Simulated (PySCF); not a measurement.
# C₂H₁₀BNO: core binding energies at several levels of theory

Aim: compute the core binding energies of C₂H₁₀BNO (`CCO[BH2-][NH3+]`) at several levels, and see how far they spread and what each costs.

Computed with PySCF 2.14.0, with density-fitted response routines of our own, on a single molecule in the gas phase. Atoms count from 0, in the outputs and in this text.

### 1 Starting geometry

15 atoms, charge 0, multiplicity 1; geometry from: GFN2-xTB. The atoms were then displaced at random by about 0.01 Å, so the start is not that level's minimum.

Bonds of the start (Å): C0–C1 1.50, C1–O2 1.39, O2–B3 1.45, B3–N4 1.77, C0–H5 1.11, C0–H6 1.07, C0–H7 1.11, C1–H8 1.12, C1–H9 1.11, B3–H10 1.16, B3–H11 1.20, N4–H12 0.98, N4–H13 1.00, N4–H14 1.02.

### 2 Optimising the geometry at PBE0-D3(BJ)/def2-SVP

The job: settings as JSON, then the geometry in Å.

```
{"job": {"xc": "PBE0", "basis": "def2-SVP", "d3": "d3bj", "grid": 1, "shake": 0.01, "kind": "geom"}, "charge": 0, "multiplicity": 1}
C     -2.409190    -0.060010    -0.252260
C     -0.979720     0.226580     0.115700
O     -0.137890    -0.436630    -0.774100
B      1.177770    -0.875910    -0.342910
N      2.213040     0.544420    -0.521010
H     -3.098880     0.516740     0.405890
H     -2.630690    -1.099760    -0.180140
H     -2.595780     0.283580    -1.286590
H     -0.795730    -0.090440     1.173130
H     -0.789240     1.318230     0.085620
H      1.613800    -1.634020    -1.108960
H      1.280320    -1.131140     0.828300
H      3.140630     0.302370    -0.301950
H      2.113810     0.852000    -1.466890
H      1.882420     1.266600     0.113270
```

Run with:

```console
OMP_NUM_THREADS=1 python probes_run.py task.json out
```

One launch serves the whole session: the jobs run in the order shown.

The program printed:

```text
step   0  E = -236.64084506  max force = 0.041019
step   1  E = -236.64679230  max force = 0.013536
step   2  E = -236.64769632  max force = 0.005771
step   3  E = -236.64790528  max force = 0.000943
step   4  E = -236.64793495  max force = 0.000350
step   5  E = -236.64794666  max force = 0.000652
step   6  E = -236.64795602  max force = 0.000611
step   7  E = -236.64795986  max force = 0.000338
optimisation converged
```

Run time: 37 s. Hardware: 1 thread of Arm Neoverse V2, shared host; peak memory 0.51 GiB.

Along the way:

```
step  energy from step 0 (eV)  largest force component (eV/Å)
   0                   0.0000                          2.1093
   1                  -0.1618                          0.6960
   2                  -0.1864                          0.2968
   3                  -0.1921                          0.0485
   4                  -0.1929                          0.0180
   5                  -0.1932                          0.0335
   6                  -0.1935                          0.0314
   7                  -0.1936                          0.0174
```

Close pairs (by a distance rule), those that changed most:

```
  bond  before (Å)  after (Å)  change (Å)
 B3–N4       1.767      1.686      -0.081
B3–H10       1.163      1.227      +0.065
N4–H12       0.983      1.020      +0.037
 C0–H6       1.066      1.101      +0.035
B3–H11       1.203      1.234      +0.031
 O2–B3       1.453      1.423      -0.029
N4–H13       1.000      1.021      +0.021
 C0–H5       1.114      1.101      -0.013
```

The end geometry stands in the next job.

```
                         at the end point                 value
  point group (found at 0.08 Å tolerance)                    C1
rotational constants (GHz, main isotopes)  13.059, 2.294, 2.171
                        dipole moment (D)                  5.38
```

### 3 X-ray photoelectron lines: SCAN, X2C

The job: settings as JSON, then the geometry in Å.

```
{"job": {"kind": "xps"}, "charge": 0, "multiplicity": 1}
C     -2.395106    -0.060827    -0.193112
C     -0.955395     0.063321     0.255565
O     -0.116890    -0.564858    -0.660120
B      1.244952    -0.793189    -0.314813
N      2.067656     0.623108    -0.714387
H     -3.077881     0.440550     0.509962
H     -2.679171    -1.121864    -0.262378
H     -2.527660     0.387232    -1.189765
H     -0.830415    -0.374839     1.266473
H     -0.707314     1.146021     0.365109
H      1.783073    -1.621061    -1.043922
H      1.484537    -0.932765     0.887599
H      3.072444     0.520170    -0.570028
H      1.897900     0.829683    -1.699684
H      1.743774     1.420754    -0.166043
```

With the program's defaults for keys left out, this is: delta-SCF UKS SCAN, pcX-2 on the ionised atom, pcseg-1 elsewhere, spin-free X2C.

The program printed:

```text
ground state, core basis on atom 0 (C), 151 functions
  cycle   1  E = -236.94048819  |g| = 7.23e-01
  cycle   2  E = -236.61737094  |g| = 1.43e+00
  cycle   3  E = -237.05710449  |g| = 1.98e-01
  cycle   4  E = -237.06449013  |g| = 7.15e-02
  cycle   5  E = -237.06559448  |g| = 1.66e-02
  cycle   6  E = -237.06566020  |g| = 4.97e-03
  cycle   7  E = -237.06566431  |g| = 1.03e-03
  cycle   8  E = -237.06566559  |g| = 4.59e-04
  E(ground) = -237.07772570 Eh
hole in C 1s of atom 0
  cycle   1  E = -225.84682319  |g| = 1.50e+00
  cycle   2  E = -225.29555712  |g| = 1.74e+00
  cycle   3  E = -226.35929362  |g| = 3.29e-01
  cycle   4  E = -226.38622469  |g| = 1.98e-01
  cycle   5  E = -226.40049365  |g| = 5.05e-02
  cycle   6  E = -226.40134415  |g| = 1.08e-02
  cycle   7  E = -226.40139372  |g| = 5.71e-03
  cycle   8  E = -226.40141057  |g| = 1.97e-03
  cycle   9  E = -226.40141275  |g| = 9.24e-04
  cycle  10  E = -226.40141350  |g| = 3.01e-04
  E(ion) = -226.41294773 Eh   <S^2> = 0.7675   hole on atom = 1.000   binding energy = 290.203 eV
ground state, core basis on atom 1 (C), 151 functions
  cycle   1  E = -237.06830767  |g| = 5.84e-02
  cycle   2  E = -237.06827632  |g| = 2.17e-02
  cycle   3  E = -237.06830677  |g| = 1.89e-02
  cycle   4  E = -237.06839788  |g| = 1.08e-03
  cycle   5  E = -237.06839806  |g| = 2.86e-04
  E(ground) = -237.07992974 Eh
hole in C 1s of atom 1
  cycle   1  E = -225.79728085  |g| = 1.51e+00
  cycle   2  E = -224.46045709  |g| = 2.21e+00
  cycle   3  E = -226.29006049  |g| = 3.87e-01
  cycle   4  E = -226.34298323  |g| = 1.79e-01
  cycle   5  E = -226.35274097  |g| = 9.38e-02
  cycle   6  E = -226.35576210  |g| = 2.08e-02
  cycle   7  E = -226.35597997  |g| = 6.31e-03
  cycle   8  E = -226.35601053  |g| = 2.80e-03
  cycle   9  E = -226.35601663  |g| = 1.88e-03
  cycle  10  E = -226.35601960  |g| = 6.32e-04
  cycle  11  E = -226.35601969  |g| = 1.68e-04
  E(ion) = -226.36735533 Eh   <S^2> = 0.7739   hole on atom = 1.000   binding energy = 291.504 eV
ground state, core basis on atom 2 (O), 151 functions
  cycle   1  E = -237.09496677  |g| = 9.70e-02
  cycle   2  E = -237.09439776  |g| = 6.72e-02
  cycle   3  E = -237.09461440  |g| = 5.87e-02
  cycle   4  E = -237.09520569  |g| = 4.64e-03
  cycle   5  E = -237.09521258  |g| = 5.59e-04
  cycle   6  E = -237.09521090  |g| = 1.15e-04
  E(ground) = -237.10516472 Eh
hole in O 1s of atom 2
  cycle   1  E = -216.54022358  |g| = 2.23e+00
  cycle   2  E = -216.03488412  |g| = 2.24e+00
  cycle   3  E = -217.31214653  |g| = 4.15e-01
  cycle   4  E = -217.35823933  |g| = 1.21e-01
  cycle   5  E = -217.36411311  |g| = 4.96e-02
  cycle   6  E = -217.36518205  |g| = 9.15e-03
  cycle   7  E = -217.36521371  |g| = 4.02e-03
  cycle   8  E = -217.36522119  |g| = 1.20e-03
  cycle   9  E = -217.36522193  |g| = 2.90e-04
  E(ion) = -217.37641940 Eh   <S^2> = 0.7616   hole on atom = 1.000   binding energy = 536.847 eV
ground state, core basis on atom 3 (B), 151 functions
  cycle   1  E = -237.05905859  |g| = 7.83e-02
  cycle   2  E = -237.05757725  |g| = 1.11e-01
  cycle   3  E = -237.05977874  |g| = 1.90e-02
  cycle   4  E = -237.05983586  |g| = 7.53e-03
  cycle   5  E = -237.05985171  |g| = 6.52e-04
  cycle   6  E = -237.05985267  |g| = 2.36e-04
  E(ground) = -237.07436620 Eh
hole in B 1s of atom 3
  cycle   1  E = -229.48920138  |g| = 1.17e+00
  cycle   2  E = -228.80709497  |g| = 1.57e+00
  cycle   3  E = -229.83950136  |g| = 3.47e-01
  cycle   4  E = -229.85929207  |g| = 2.90e-01
  cycle   5  E = -229.89259095  |g| = 5.09e-02
  cycle   6  E = -229.89351446  |g| = 1.92e-02
  cycle   7  E = -229.89368208  |g| = 6.08e-03
  cycle   8  E = -229.89370684  |g| = 2.13e-03
  cycle   9  E = -229.89371124  |g| = 1.62e-03
  cycle  10  E = -229.89371356  |g| = 5.54e-04
  cycle  11  E = -229.89371398  |g| = 1.85e-04
  E(ion) = -229.90883293 Eh   <S^2> = 0.7694   hole on atom = 1.000   binding energy = 194.984 eV
ground state, core basis on atom 4 (N), 151 functions
  cycle   1  E = -237.07761754  |g| = 7.22e-02
  cycle   2  E = -237.07761602  |g| = 1.06e-02
  cycle   3  E = -237.07759000  |g| = 1.53e-02
  cycle   4  E = -237.07763780  |g| = 8.02e-04
  cycle   5  E = -237.07763776  |g| = 2.25e-04
  E(ground) = -237.08828741 Eh
hole in N 1s of atom 4
  cycle   1  E = -221.41747427  |g| = 1.85e+00
  cycle   2  E = -216.88451455  |g| = 3.11e+00
  cycle   3  E = -221.72820769  |g| = 8.41e-01
  cycle   4  E = -221.96600422  |g| = 5.59e-01
  cycle   5  E = -222.08122771  |g| = 1.71e-01
  cycle   6  E = -222.09119525  |g| = 6.26e-02
  cycle   7  E = -222.09298389  |g| = 1.04e-02
  cycle   8  E = -222.09303395  |g| = 3.32e-03
  cycle   9  E = -222.09304099  |g| = 1.34e-03
  cycle  10  E = -222.09304158  |g| = 4.70e-04
  E(ion) = -222.10320258 Eh   <S^2> = 0.7648   hole on atom = 1.000   binding energy = 407.765 eV
```

Wall time 36 s (1 thread of Arm Neoverse V2, shared host); peak memory 0.53 GiB.

Binding energies by hole, beside the orbital energy of the ground state; the difference holds orbital relaxation and, for a density functional, its self-interaction error:

```
     hole  stands for                       environment  ΔSCF (eV)  −ε (eV)   ⟨S²⟩
C1s on C0          C0                     methyl carbon     290.20    272.9  0.768
C1s on C1          C1               sp3 CH2 bonded to O     291.50    274.3  0.774
O1s on O2          O2             oxygen bonded to C, B     536.85    515.3  0.762
B1s on B3          B3         boron bonded to N, O, 2 H     194.98    179.1  0.769
N1s on N4          N4  donor nitrogen of a Lewis adduct     407.76    388.0  0.765
```

### 4 Core-electron binding energies: B3LYP, X2C

Same as in step 3 but for these lines:

```diff
@@ -1,2 +1,2 @@
-{"job": {"kind": "xps"}, "charge": 0, "multiplicity": 1}
+{"job": {"kind": "xps", "xc": "B3LYP"}, "charge": 0, "multiplicity": 1}
 C     -2.395106    -0.060827    -0.193112
```

With the program's defaults for keys left out, this is: delta-SCF UKS B3LYP, pcX-2 on the ionised atom, pcseg-1 elsewhere, spin-free X2C.

The program printed:

```text
ground state, core basis on atom 0 (C), 151 functions
  cycle   1  E = -237.08066576  |g| = 7.10e-01
  cycle   2  E = -236.86471430  |g| = 1.26e+00
  cycle   3  E = -237.19266768  |g| = 1.40e-01
  cycle   4  E = -237.19618277  |g| = 5.56e-02
  cycle   5  E = -237.19686896  |g| = 1.15e-02
  cycle   6  E = -237.19689961  |g| = 3.24e-03
  cycle   7  E = -237.19690135  |g| = 6.39e-04
  cycle   8  E = -237.19690146  |g| = 2.18e-04
  E(ground) = -237.19671223 Eh
hole in C 1s of atom 0
  cycle   1  E = -225.98121230  |g| = 1.51e+00
  cycle   2  E = -225.57677618  |g| = 1.65e+00
  cycle   3  E = -226.50132452  |g| = 2.60e-01
  cycle   4  E = -226.52205395  |g| = 1.26e-01
  cycle   5  E = -226.52780264  |g| = 2.68e-02
  cycle   6  E = -226.52807299  |g| = 5.11e-03
  cycle   7  E = -226.52808719  |g| = 2.04e-03
  cycle   8  E = -226.52809026  |g| = 1.05e-03
  cycle   9  E = -226.52809129  |g| = 3.86e-04
  E(ion) = -226.52792347 Eh   <S^2> = 0.7596   hole on atom = 1.000   binding energy = 290.313 eV
ground state, core basis on atom 1 (C), 151 functions
  cycle   1  E = -237.19862885  |g| = 4.37e-02
  cycle   2  E = -237.19860094  |g| = 2.12e-02
  cycle   3  E = -237.19865082  |g| = 1.47e-02
  cycle   4  E = -237.19869770  |g| = 1.55e-03
  cycle   5  E = -237.19869779  |g| = 3.50e-04
  E(ground) = -237.19861396 Eh
hole in C 1s of atom 1
  cycle   1  E = -225.93125191  |g| = 1.51e+00
  cycle   2  E = -225.06937457  |g| = 1.99e+00
  cycle   3  E = -226.44508017  |g| = 3.03e-01
  cycle   4  E = -226.48075974  |g| = 7.73e-02
  cycle   5  E = -226.48309767  |g| = 3.38e-02
  cycle   6  E = -226.48358203  |g| = 1.02e-02
  cycle   7  E = -226.48362359  |g| = 2.32e-03
  cycle   8  E = -226.48362787  |g| = 1.32e-03
  cycle   9  E = -226.48362924  |g| = 6.02e-04
  cycle  10  E = -226.48363033  |g| = 1.24e-04
  E(ion) = -226.48358375 Eh   <S^2> = 0.7615   hole on atom = 1.000   binding energy = 291.571 eV
ground state, core basis on atom 2 (O), 151 functions
  cycle   1  E = -237.22477913  |g| = 6.77e-02
  cycle   2  E = -237.22457319  |g| = 4.41e-02
  cycle   3  E = -237.22469871  |g| = 3.48e-02
  cycle   4  E = -237.22489947  |g| = 1.74e-03
  cycle   5  E = -237.22489846  |g| = 3.65e-04
  E(ground) = -237.22519044 Eh
hole in O 1s of atom 2
  cycle   1  E = -216.68554910  |g| = 2.24e+00
  cycle   2  E = -216.30942880  |g| = 2.19e+00
  cycle   3  E = -217.47393651  |g| = 3.22e-01
  cycle   4  E = -217.50144199  |g| = 8.31e-02
  cycle   5  E = -217.50397094  |g| = 3.18e-02
  cycle   6  E = -217.50439300  |g| = 4.50e-03
  cycle   7  E = -217.50439998  |g| = 1.95e-03
  cycle   8  E = -217.50440210  |g| = 4.45e-04
  E(ion) = -217.50469969 Eh   <S^2> = 0.7567   hole on atom = 1.000   binding energy = 536.622 eV
ground state, core basis on atom 3 (B), 151 functions
  cycle   1  E = -237.19387937  |g| = 4.65e-02
  cycle   2  E = -237.19358618  |g| = 5.37e-02
  cycle   3  E = -237.19407463  |g| = 1.27e-02
  cycle   4  E = -237.19410299  |g| = 3.16e-03
  cycle   5  E = -237.19410488  |g| = 3.17e-04
  E(ground) = -237.19409936 Eh
hole in B 1s of atom 3
  cycle   1  E = -229.60457960  |g| = 1.17e+00
  cycle   2  E = -229.26651595  |g| = 1.34e+00
  cycle   3  E = -229.98124172  |g| = 2.86e-01
  cycle   4  E = -230.00270724  |g| = 1.89e-01
  cycle   5  E = -230.01617860  |g| = 3.05e-02
  cycle   6  E = -230.01649187  |g| = 1.41e-02
  cycle   7  E = -230.01657781  |g| = 1.95e-03
  cycle   8  E = -230.01658052  |g| = 1.09e-03
  cycle   9  E = -230.01658126  |g| = 4.28e-04
  E(ion) = -230.01660140 Eh   <S^2> = 0.7589   hole on atom = 1.000   binding energy = 195.310 eV
ground state, core basis on atom 4 (N), 151 functions
  cycle   1  E = -237.20759972  |g| = 5.44e-02
  cycle   2  E = -237.20753595  |g| = 2.73e-02
  cycle   3  E = -237.20758538  |g| = 2.27e-02
  cycle   4  E = -237.20768322  |g| = 2.71e-03
  cycle   5  E = -237.20768445  |g| = 4.52e-04
  E(ground) = -237.20765605 Eh
hole in N 1s of atom 4
  cycle   1  E = -221.55496440  |g| = 1.86e+00
  cycle   2  E = -220.56443437  |g| = 2.19e+00
  cycle   3  E = -222.10612581  |g| = 5.23e-01
  cycle   4  E = -222.16344058  |g| = 3.92e-01
  cycle   5  E = -222.22194273  |g| = 7.94e-02
  cycle   6  E = -222.22396507  |g| = 2.79e-02
  cycle   7  E = -222.22433102  |g| = 4.54e-03
  cycle   8  E = -222.22434467  |g| = 1.34e-03
  cycle   9  E = -222.22434657  |g| = 6.66e-04
  cycle  10  E = -222.22434767  |g| = 2.11e-04
  E(ion) = -222.22421816 Eh   <S^2> = 0.7587   hole on atom = 1.000   binding energy = 407.720 eV
```

It took 37 s on 1 thread of Arm Neoverse V2, shared host; peak memory 0.61 GiB.

The holes in one table. −ε is the ground-state orbital energy:

```
     hole  stands for                       environment  ΔSCF (eV)  −ε (eV)   ⟨S²⟩
C1s on C0          C0                     methyl carbon     290.31    276.3  0.760
C1s on C1          C1               sp3 CH2 bonded to O     291.57    277.7  0.762
O1s on O2          O2             oxygen bonded to C, B     536.62    519.5  0.757
B1s on B3          B3         boron bonded to N, O, 2 H     195.31    182.8  0.759
N1s on N4          N4  donor nitrogen of a Lewis adduct     407.72    391.8  0.759
```

### 5 Core holes by ΔSCF: PBE0, X2C

Same as in step 4 but for these lines:

```diff
@@ -1,2 +1,2 @@
-{"job": {"kind": "xps", "xc": "B3LYP"}, "charge": 0, "multiplicity": 1}
+{"job": {"kind": "xps", "xc": "PBE0"}, "charge": 0, "multiplicity": 1}
 C     -2.395106    -0.060827    -0.193112
```

Method: delta-SCF UKS PBE0, pcX-2 on the ionised atom, pcseg-1 elsewhere, spin-free X2C.

The program printed:

```text
ground state, core basis on atom 0 (C), 151 functions
  cycle   1  E = -236.79919926  |g| = 6.50e-01
  cycle   2  E = -236.68419655  |g| = 1.02e+00
  cycle   3  E = -236.89571308  |g| = 1.08e-01
  cycle   4  E = -236.89788499  |g| = 3.84e-02
  cycle   5  E = -236.89822476  |g| = 7.71e-03
  cycle   6  E = -236.89823752  |g| = 2.22e-03
  cycle   7  E = -236.89823887  |g| = 3.88e-04
  E(ground) = -236.89807849 Eh
hole in C 1s of atom 0
  cycle   1  E = -225.70529487  |g| = 1.51e+00
  cycle   2  E = -225.42935901  |g| = 1.53e+00
  cycle   3  E = -226.22715968  |g| = 2.45e-01
  cycle   4  E = -226.24698613  |g| = 1.03e-01
  cycle   5  E = -226.25082165  |g| = 2.33e-02
  cycle   6  E = -226.25103356  |g| = 4.48e-03
  cycle   7  E = -226.25104653  |g| = 1.99e-03
  cycle   8  E = -226.25105043  |g| = 1.00e-03
  cycle   9  E = -226.25105072  |g| = 3.78e-04
  E(ion) = -226.25089344 Eh   <S^2> = 0.7626   hole on atom = 1.000   binding energy = 289.725 eV
ground state, core basis on atom 1 (C), 151 functions
  cycle   1  E = -236.90052151  |g| = 5.92e-02
  cycle   2  E = -236.90051432  |g| = 1.82e-02
  cycle   3  E = -236.90053120  |g| = 1.59e-02
  cycle   4  E = -236.90058564  |g| = 1.08e-03
  cycle   5  E = -236.90058530  |g| = 2.75e-04
  E(ground) = -236.90051899 Eh
hole in C 1s of atom 1
  cycle   1  E = -225.65560020  |g| = 1.51e+00
  cycle   2  E = -225.01606141  |g| = 1.83e+00
  cycle   3  E = -226.17072992  |g| = 2.94e-01
  cycle   4  E = -226.20356586  |g| = 8.18e-02
  cycle   5  E = -226.20582632  |g| = 3.99e-02
  cycle   6  E = -226.20645324  |g| = 8.06e-03
  cycle   7  E = -226.20648523  |g| = 2.35e-03
  cycle   8  E = -226.20649137  |g| = 1.33e-03
  cycle   9  E = -226.20649280  |g| = 5.85e-04
  cycle  10  E = -226.20649333  |g| = 1.24e-04
  E(ion) = -226.20645379 Eh   <S^2> = 0.7653   hole on atom = 1.000   binding energy = 291.000 eV
ground state, core basis on atom 2 (O), 151 functions
  cycle   1  E = -236.92671794  |g| = 9.10e-02
  cycle   2  E = -236.92656962  |g| = 4.04e-02
  cycle   3  E = -236.92656125  |g| = 4.16e-02
  cycle   4  E = -236.92684967  |g| = 2.32e-03
  cycle   5  E = -236.92685029  |g| = 3.36e-04
  E(ground) = -236.92710720 Eh
hole in O 1s of atom 2
  cycle   1  E = -216.40219443  |g| = 2.24e+00
  cycle   2  E = -216.14422429  |g| = 2.08e+00
  cycle   3  E = -217.19661401  |g| = 3.02e-01
  cycle   4  E = -217.22152759  |g| = 7.22e-02
  cycle   5  E = -217.22344016  |g| = 2.65e-02
  cycle   6  E = -217.22373315  |g| = 3.76e-03
  cycle   7  E = -217.22373839  |g| = 1.74e-03
  cycle   8  E = -217.22374001  |g| = 5.02e-04
  cycle   9  E = -217.22374056  |g| = 1.17e-04
  E(ion) = -217.22397341 Eh   <S^2> = 0.7580   hole on atom = 1.000   binding energy = 536.150 eV
ground state, core basis on atom 3 (B), 151 functions
  cycle   1  E = -236.89436457  |g| = 6.08e-02
  cycle   2  E = -236.89398057  |g| = 6.27e-02
  cycle   3  E = -236.89463554  |g| = 1.67e-02
  cycle   4  E = -236.89468618  |g| = 2.70e-03
  cycle   5  E = -236.89468790  |g| = 2.93e-04
  E(ground) = -236.89473797 Eh
hole in B 1s of atom 3
  cycle   1  E = -229.33326830  |g| = 1.18e+00
  cycle   2  E = -229.11312422  |g| = 1.22e+00
  cycle   3  E = -229.71265227  |g| = 2.68e-01
  cycle   4  E = -229.73444514  |g| = 1.55e-01
  cycle   5  E = -229.74360865  |g| = 2.57e-02
  cycle   6  E = -229.74383813  |g| = 1.14e-02
  cycle   7  E = -229.74389675  |g| = 1.88e-03
  cycle   8  E = -229.74390008  |g| = 1.03e-03
  cycle   9  E = -229.74390109  |g| = 4.77e-04
  E(ion) = -229.74398553 Eh   <S^2> = 0.7633   hole on atom = 1.000   binding energy = 194.582 eV
ground state, core basis on atom 4 (N), 151 functions
  cycle   1  E = -236.90904517  |g| = 7.28e-02
  cycle   2  E = -236.90901549  |g| = 2.09e-02
  cycle   3  E = -236.90899134  |g| = 2.38e-02
  cycle   4  E = -236.90909851  |g| = 1.84e-03
  cycle   5  E = -236.90909906  |g| = 2.04e-04
  E(ground) = -236.90908567 Eh
hole in N 1s of atom 4
  cycle   1  E = -221.27331605  |g| = 1.86e+00
  cycle   2  E = -220.93378281  |g| = 1.85e+00
  cycle   3  E = -221.90476959  |g| = 3.30e-01
  cycle   4  E = -221.92563848  |g| = 2.16e-01
  cycle   5  E = -221.94339080  |g| = 3.18e-02
  cycle   6  E = -221.94374100  |g| = 8.88e-03
  cycle   7  E = -221.94378012  |g| = 2.48e-03
  cycle   8  E = -221.94378489  |g| = 7.45e-04
  cycle   9  E = -221.94378563  |g| = 2.74e-04
  E(ion) = -221.94374714 Eh   <S^2> = 0.7606   hole on atom = 1.000   binding energy = 407.228 eV
```

It took 36 s on 1 thread of Arm Neoverse V2, shared host; peak memory 0.59 GiB.

The holes in one table. −ε is the ground-state orbital energy:

```
     hole  stands for                       environment  ΔSCF (eV)  −ε (eV)   ⟨S²⟩
C1s on C0          C0                     methyl carbon     289.72    277.6  0.763
C1s on C1          C1               sp3 CH2 bonded to O     291.00    279.0  0.765
O1s on O2          O2             oxygen bonded to C, B     536.15    521.7  0.758
B1s on B3          B3         boron bonded to N, O, 2 H     194.58    183.7  0.763
N1s on N4          N4  donor nitrogen of a Lewis adduct     407.23    393.6  0.761
```

[end of part 1 of 3]
